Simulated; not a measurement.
# 6 CH3CN in a periodic box: molecular dynamics, part 3 of 3

Aim: see how the packed molecules move, order and perhaps react. The start is relaxed first. Runs: 300 steps of 0.5 fs under a Langevin thermostat at 300 K; 200 steps of 0.75 fs under a Langevin thermostat at 300 K. The molecules were packed at random to 0.784 g/cm³.

DFT PBEsol, plane waves, PAW, scalar-relativistic, no spin polarisation. Earlier steps stand in the parts before.

## (11) Frames from the trajectory

Positions (Å) and forces (eV/Å):

```xyz
36
Lattice="8.052 0.000 0.000 0.000 8.052 0.000 0.000 0.000 8.052" Properties=species:S:1:pos:R:3:forces:R:3 pbc="T T T" time_fs=50.2 T=291 dE=-0.0900
C     1.737    7.664    5.295   -0.055   -0.331   -0.177
C     1.942    8.912    5.952   -0.244   -0.455   -0.921
N     2.162    9.960    6.365    0.140    1.130    0.802
H     2.616    7.479    4.662    0.029   -0.056   -0.014
H     1.756    6.895    6.080   -0.444   -0.303   -0.223
H     0.812    7.649    4.659    0.581   -0.074    0.731
C     3.242    4.638    7.169    0.617   -0.788    0.903
C     3.053    4.652    5.754    0.669    0.444    2.701
N     2.748    4.717    4.661   -0.586    0.070   -3.099
H     4.143    5.189    7.588   -0.703   -0.560   -0.791
H     2.348    5.081    7.635   -0.056    0.014    0.015
H     3.232    3.540    7.463    0.168    0.994   -0.092
C     5.076    4.185    2.352    0.168   -0.605    0.314
C     4.196    3.239    1.728   -0.104    0.575    0.596
N     3.483    2.388    1.412   -0.281   -0.471   -0.353
H     5.457    5.022    1.793   -0.174    0.557   -0.640
H     4.727    4.481    3.339   -0.655    0.333    0.188
H     5.931    3.581    2.575    1.229   -0.518    0.183
C     2.006    7.689    1.845    1.023   -2.007   -0.205
C     1.192    6.873    0.973   -1.526   -0.979   -1.705
N     0.507    6.247    0.226    1.736    1.469    1.953
H     2.841    8.158    1.348    0.163    0.679   -0.826
H     1.454    8.422    2.368   -0.797    1.072    0.559
H     2.561    7.050    2.566   -0.529   -0.152    0.097
C     7.459    3.420    6.951   -0.952    1.089    0.386
C     7.358    2.347    7.881    0.011   -0.589    0.470
N     7.209    1.556    8.720    0.140    0.207   -0.427
H     7.886    4.278    7.503    0.367    0.027   -0.117
H     8.061    3.228    6.055   -0.185   -0.119   -0.034
H     6.407    3.787    6.790    0.630   -0.414   -0.543
C     6.957    0.038    3.107   -0.091    1.575    1.341
C     6.022   -0.153    4.178   -1.782   -0.615    0.702
N     5.170   -0.317    4.972    1.227    0.218   -0.912
H     7.677   -0.738    3.021    0.734   -1.032   -0.078
H     6.549    0.285    2.148   -0.806   -0.208   -0.902
H     7.465    1.000    3.310    0.338   -0.172    0.119
36
Lattice="8.052 0.000 0.000 0.000 8.052 0.000 0.000 0.000 8.052" Properties=species:S:1:pos:R:3:forces:R:3 pbc="T T T" time_fs=99.8 T=269 dE=-0.0859
C     1.707    7.622    5.353   -0.781    1.318   -0.186
C     1.946    8.940    5.963   -0.341   -3.425   -0.740
N     2.227    9.983    6.327    0.340    2.132    0.861
H     2.543    7.493    4.646   -0.326   -0.212   -0.084
H     1.626    6.726    5.981    0.220    0.388    0.495
H     0.688    7.725    4.888    0.821   -0.296   -0.176
C     3.235    4.630    7.191    1.115   -0.916   -0.781
C     3.035    4.641    5.756   -0.258    0.387   -0.692
N     2.750    4.730    4.622    0.476   -0.176    1.141
H     4.115    5.160    7.554    0.488    0.335   -0.428
H     2.418    5.113    7.653   -1.428    0.534    0.651
H     3.312    3.600    7.571   -0.248   -0.002   -0.220
C     5.102    4.195    2.383    0.231   -1.396    0.783
C     4.221    3.160    1.828    1.139    1.759    0.647
N     3.451    2.436    1.377   -0.666   -1.074   -0.339
H     5.254    5.035    1.701   -0.042    0.055   -0.196
H     4.618    4.544    3.335    0.334   -0.088   -0.483
H     6.103    3.704    2.604   -0.813    0.595   -0.144
C     2.009    7.682    1.863   -1.188    1.568   -1.030
C     1.186    6.907    0.934    0.162   -0.941    0.384
N     0.564    6.228    0.207    0.600    0.921    0.768
H     2.682    8.325    1.257   -0.009   -0.080    0.190
H     1.330    8.425    2.364    0.384   -0.325   -0.424
H     2.562    7.229    2.675    0.156   -1.025   -0.009
C     7.429    3.484    6.960    1.246   -0.518   -1.713
C     7.409    2.380    7.816   -0.728   -4.126    3.816
N     7.246    1.542    8.660    0.770    2.661   -2.955
H     7.866    4.272    7.541    0.335    1.250    0.135
H     8.023    3.302    6.010   -0.360    0.177    0.933
H     6.412    3.656    6.706   -1.242    0.672   -0.449
C     6.915    0.075    3.102    0.369   -0.268    0.279
C     5.979   -0.203    4.150   -1.098    0.331    0.297
N     5.097   -0.259    4.911    0.545   -0.286   -0.234
H     7.565   -0.772    2.880    0.154   -0.407    0.127
H     6.427    0.293    2.148   -0.180    0.369   -0.048
H     7.572    0.911    3.396   -0.180    0.107   -0.175
36
Lattice="8.052 0.000 0.000 0.000 8.052 0.000 0.000 0.000 8.052" Properties=species:S:1:pos:R:3:forces:R:3 pbc="T T T" time_fs=150.0 T=326 dE=0.0094
C     1.766    7.628    5.365    0.679   -0.687   -1.577
C     1.909    8.903    5.968    0.779   -0.322   -0.802
N     2.179    9.963    6.322   -0.079    1.097    0.692
H     2.596    7.370    4.570   -1.000    0.596    1.837
H     1.717    6.876    6.159   -0.139   -0.363   -0.199
H     0.848    7.651    4.766   -0.327   -0.350    0.191
C     3.268    4.620    7.161   -0.853    1.080   -0.142
C     3.108    4.692    5.735    0.226    0.161    1.588
N     2.807    4.762    4.628   -0.095    0.067   -1.439
H     4.051    5.176    7.646    1.012    0.493   -0.365
H     2.373    5.054    7.639   -0.272   -0.119   -0.250
H     3.297    3.619    7.492    0.084   -1.590    0.262
C     5.057    4.234    2.424   -0.881   -1.437   -1.616
C     4.161    3.219    1.847    0.151   -0.452    0.068
N     3.397    2.492    1.347    0.595    0.342    0.540
H     5.237    4.877    1.569   -0.052    1.029    0.001
H     4.501    4.613    3.256   -0.209    0.969    0.803
H     6.035    3.862    2.667    0.591   -0.633    0.477
C     1.939    7.720    1.861   -0.589   -0.454   -0.129
C     1.183    6.854    0.939    0.379    1.153    0.631
N     0.538    6.256    0.178    0.157   -0.106    0.186
H     2.704    8.315    1.366    0.248    0.134   -0.499
H     1.284    8.475    2.345    0.051   -0.352   -0.324
H     2.425    7.134    2.652   -0.042   -0.225   -0.025
C     7.435    3.467    6.909    0.183   -1.047   -1.045
C     7.409    2.337    7.818   -0.232   -0.568    0.902
N     7.267    1.548    8.676    0.413    1.035   -1.498
H     7.841    4.322    7.410    0.408    0.894    0.489
H     7.982    3.342    5.936    0.014   -0.351    0.860
H     6.418    3.679    6.609   -0.765    0.209   -0.003
C     6.926    0.125    3.103    0.509   -1.030    0.631
C     5.989   -0.227    4.129    1.233    0.578   -2.109
N     5.148   -0.303    4.893   -1.842   -0.572    1.944
H     7.577   -0.689    2.772    0.218   -0.392    0.506
H     6.545    0.409    2.147   -1.069    0.653   -0.712
H     7.525    0.944    3.469    0.515    0.561    0.126
```

Reading of run 2. Against a set 300 K the second half averages 294 K with a spread of 40 K (in equilibrium 36 atoms would scatter by about 41 K, over a far longer run). A friction of 1 per fs wipes out velocities within 1 fs: the temperature is held, but the motion is overdamped and says nothing of rates. Over the second half H atoms stand 0.2 Å (root mean square) from where they began, and the farthest move is 0.5 Å.

## (12) Summary of results

The summary covers parts 1 to 3.

| quantity | value |
| --- | --- |
| relaxation of the start | 12 moves, 1.648 eV lower |
| run 1: length | 300 steps of 0.5 fs |
| run 1: temperature, first and last step | 292 and 238 K |
| run 1: temperature, second half | mean 269 K, from 227 to 334 K |
| run 1: potential energy, second half | +27 meV/atom from this run's first step |
| run 1: mean square displacement, second half | H 0.322, N 0.265, C 0.166 Å² |
| run 2: length | 200 steps of 0.75 fs |
| run 2: temperature, first and last step | 292 and 326 K |
| run 2: temperature, second half | mean 294 K, from 205 to 400 K |
| run 2: potential energy, second half | -0 meV/atom from this run's first step |
| run 2: mean square displacement, second half | H 0.047, N 0.017, C 0.007 Å², under heavy friction |

What this shows: Mean temperatures of the second halves: 269 K, 294 K. In the last run: over the second half H atoms stand 0.2 Å (root mean square) from where they began, and the farthest move is 0.5 Å. A run of 150 fs with 36 atoms shows the motion but fixes no equilibrium value. The nuclei move classically, without zero-point motion, which matters most for hydrogen.

Wall-clock times with 36 atoms in the input: PBEsol relaxation, 43 s; PBEsol dynamics run (2 runs), 8.7 to 11 min each. They ran on one thread of Arm Neoverse V2. Launch command: `dft run input.yaml --threads 1 --pin off --max-ram 3072MiB --backend cpu --events-out ev --progress --plain --runs-dir out`. Each time covers all that its run computed. The hosts were shared with other jobs. The program was a development build.
